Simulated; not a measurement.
**F started in the widest void in rocksalt SrO, 65 atoms, charge −1**

Aim: let the atoms about the defect relax, then find its formation energy and its levels in the gap by PBEsol, HSE06 and r²SCAN.

Program: an electronic-structure code, PAW, plane waves. These are calculated values, not measurements.

### Step 1. The starting cell

65 atoms (32 O, 32 Sr, 1 F); a = 10.245 Å, b = 10.245 Å, c = 10.245 Å, α = 90.00°, β = 90.00°, γ = 90.00°. All atoms were shaken off their sites by about 0.02 Å along each axis. Defect site 1: (0.375, 0.375, 0.375).

Plan of the steps: (2) PBEsol relaxation at the single k point (¼, ¼, ¼), on 1 × NVIDIA GB200 with 8 threads of Arm Neoverse-V2; (3) HSE06 single point at the single k point (¼, ¼, ¼), on 1 × NVIDIA GB200 with 8 threads of Arm Neoverse-V2; (4) r²SCAN single point at the single k point (¼, ¼, ¼), on 1 × NVIDIA GB200 with 8 threads of Arm Neoverse-V2.

### Step 2. Relaxing the atoms with PBEsol

The input, in.yaml:

```yaml
crystal:
  lattice:
    - [10.245493, 0.000000, 0.000000]
    - [0.000000, 10.245493, 0.000000]
    - [0.000000, 0.000000, 10.245493]
  atoms:
    - { symbol: O, position: [0.251348, 0.998498, 0.999311] }
    - { symbol: O, position: [0.250437, 0.999048, 0.498473] }
    - { symbol: O, position: [0.248069, 0.494473, 0.998832] }
    - { symbol: O, position: [0.249691, 0.499254, 0.500928] }
    - { symbol: O, position: [0.751882, 0.998011, 0.998695] }
    - { symbol: O, position: [0.748978, 0.003062, 0.498933] }
    - { symbol: O, position: [0.747454, 0.499691, 0.999486] }
    - { symbol: O, position: [0.750816, 0.499622, 0.504172] }
    - { symbol: O, position: [0.002352, 0.250724, 0.003449] }
    - { symbol: O, position: [0.999674, 0.247161, 0.497915] }
    - { symbol: O, position: [0.001915, 0.753440, 0.999255] }
    - { symbol: O, position: [0.999765, 0.750782, 0.501458] }
    - { symbol: O, position: [0.499618, 0.252677, 0.002224] }
    - { symbol: O, position: [0.499754, 0.249432, 0.500326] }
    - { symbol: O, position: [0.504738, 0.749573, 0.001844] }
    - { symbol: O, position: [0.499918, 0.746567, 0.505226] }
    - { symbol: O, position: [0.000122, 0.998824, 0.247615] }
    - { symbol: O, position: [0.998698, 0.998101, 0.749864] }
    - { symbol: O, position: [0.999446, 0.502139, 0.252989] }
    - { symbol: O, position: [0.002022, 0.503237, 0.746346] }
    - { symbol: O, position: [0.500133, 0.999989, 0.249691] }
    - { symbol: O, position: [0.501712, 0.999220, 0.746343] }
    - { symbol: O, position: [0.500266, 0.501579, 0.247974] }
    - { symbol: O, position: [0.499535, 0.499672, 0.749113] }
    - { symbol: O, position: [0.250932, 0.250011, 0.251968] }
    - { symbol: O, position: [0.249124, 0.251956, 0.749740] }
    - { symbol: O, position: [0.247891, 0.750813, 0.252001] }
    - { symbol: O, position: [0.250430, 0.752449, 0.750481] }
    - { symbol: O, position: [0.750207, 0.250195, 0.248080] }
    - { symbol: O, position: [0.749256, 0.252118, 0.750976] }
    - { symbol: O, position: [0.754044, 0.749088, 0.252684] }
    - { symbol: O, position: [0.748677, 0.750502, 0.749376] }
    - { symbol: Sr, position: [0.002310, 0.999255, 0.999161] }
    - { symbol: Sr, position: [0.999673, 0.001366, 0.500405] }
    - { symbol: Sr, position: [0.001995, 0.498175, 0.001551] }
    - { symbol: Sr, position: [0.000044, 0.502653, 0.498418] }
    - { symbol: Sr, position: [0.500100, 0.998156, 0.999194] }
    - { symbol: Sr, position: [0.501787, 0.000492, 0.498829] }
    - { symbol: Sr, position: [0.501244, 0.499462, 0.000518] }
    - { symbol: Sr, position: [0.497279, 0.497396, 0.502879] }
    - { symbol: Sr, position: [0.254204, 0.249091, 0.003097] }
    - { symbol: Sr, position: [0.250242, 0.251704, 0.497828] }
    - { symbol: Sr, position: [0.249997, 0.745422, 0.997323] }
    - { symbol: Sr, position: [0.253833, 0.748805, 0.500700] }
    - { symbol: Sr, position: [0.748404, 0.249047, 0.999950] }
    - { symbol: Sr, position: [0.747599, 0.251217, 0.501420] }
    - { symbol: Sr, position: [0.749524, 0.748538, 0.999507] }
    - { symbol: Sr, position: [0.751572, 0.751167, 0.498559] }
    - { symbol: Sr, position: [0.249789, 0.999750, 0.248338] }
    - { symbol: Sr, position: [0.248610, 0.001099, 0.747249] }
    - { symbol: Sr, position: [0.249570, 0.498578, 0.249719] }
    - { symbol: Sr, position: [0.249565, 0.496056, 0.751415] }
    - { symbol: Sr, position: [0.749204, 0.000890, 0.254096] }
    - { symbol: Sr, position: [0.748118, 0.000190, 0.745842] }
    - { symbol: Sr, position: [0.746868, 0.499689, 0.246464] }
    - { symbol: Sr, position: [0.747719, 0.499480, 0.750406] }
    - { symbol: Sr, position: [0.002641, 0.251943, 0.247705] }
    - { symbol: Sr, position: [0.998510, 0.247853, 0.751264] }
    - { symbol: Sr, position: [0.000857, 0.752813, 0.251060] }
    - { symbol: Sr, position: [0.000776, 0.744438, 0.750369] }
    - { symbol: Sr, position: [0.502263, 0.246985, 0.250866] }
    - { symbol: Sr, position: [0.503419, 0.250953, 0.753409] }
    - { symbol: Sr, position: [0.499258, 0.750270, 0.251054] }
    - { symbol: Sr, position: [0.498390, 0.752149, 0.753520] }
    - { symbol: F, position: [0.376749, 0.370583, 0.372344] }
  symmetry: { detect: false }
kpoints:
  mp_grid: { grid: [1, 1, 1], shift: [0.25, 0.25, 0.25] }
hamiltonian:
  xc: pbesol
total_charge: -1
scf:
  occupations: { method: fermi_dirac, width: 0.01 }
relax:
  f_tol: 0.03
  max_steps: 80
  escape_saddle: false
  adjacent_minimum: "off"
output:
  forces: true
  eigenvalues: true
  populations: true
  charged_corrections: { epsilon: 14.5 }
```

Command:

```
$ dft run in.yaml --threads 8 --pin off --max-ram 118750MiB --runs-dir r --events-out ev --progress --plain --backend cuda --devices 0, --max-vram 170GiB
```

Further steps of the session: Single point with HSE06; r²SCAN single point.

Before running it: what results should come out? Wanted: for each run, formation energy; host gap; top filled to lowest empty.

As calculated:

```
             level         time  formation energy (eV)  host gap (eV)  top filled to lowest empty (eV)
PBEsol, relaxation  5.6 s (GPU)                  -0.66           3.12                             3.65
             HSE06   14 s (GPU)                   0.49           4.75                             5.25
            r²SCAN  4.3 s (GPU)                  -0.46           3.72                             4.20
```

| quantity | value |
| --- | --- |
| relaxation | 6 recorded steps, 2.01 eV gained |
| largest shift | 0.34 Å (O25) |

**Reading.** Relaxation gains 2.01 eV, with shifts up to 0.34 Å (O25). The formation energy at E_F = VBM goes from -0.66 eV (PBEsol) to 0.49 eV (HSE06), as the host gap goes from 3.12 to 4.75 eV. The reservoirs are the elements' reference phases; where the defect changes the composition, the value depends on that choice. r²SCAN shows no level inside the gap that the count of atoms sharing it marks as tightly localised. Exact exchange costs time: HSE06 ran about 3.2 times as long as r²SCAN on the same kind of device. The host's edges were read at Γ, so band-like levels at this k point need not coincide with them. One k point and a cell of this size can leave errors of several tenths of an eV. The dielectric constant of 14.5 in the correction is an assumed value.
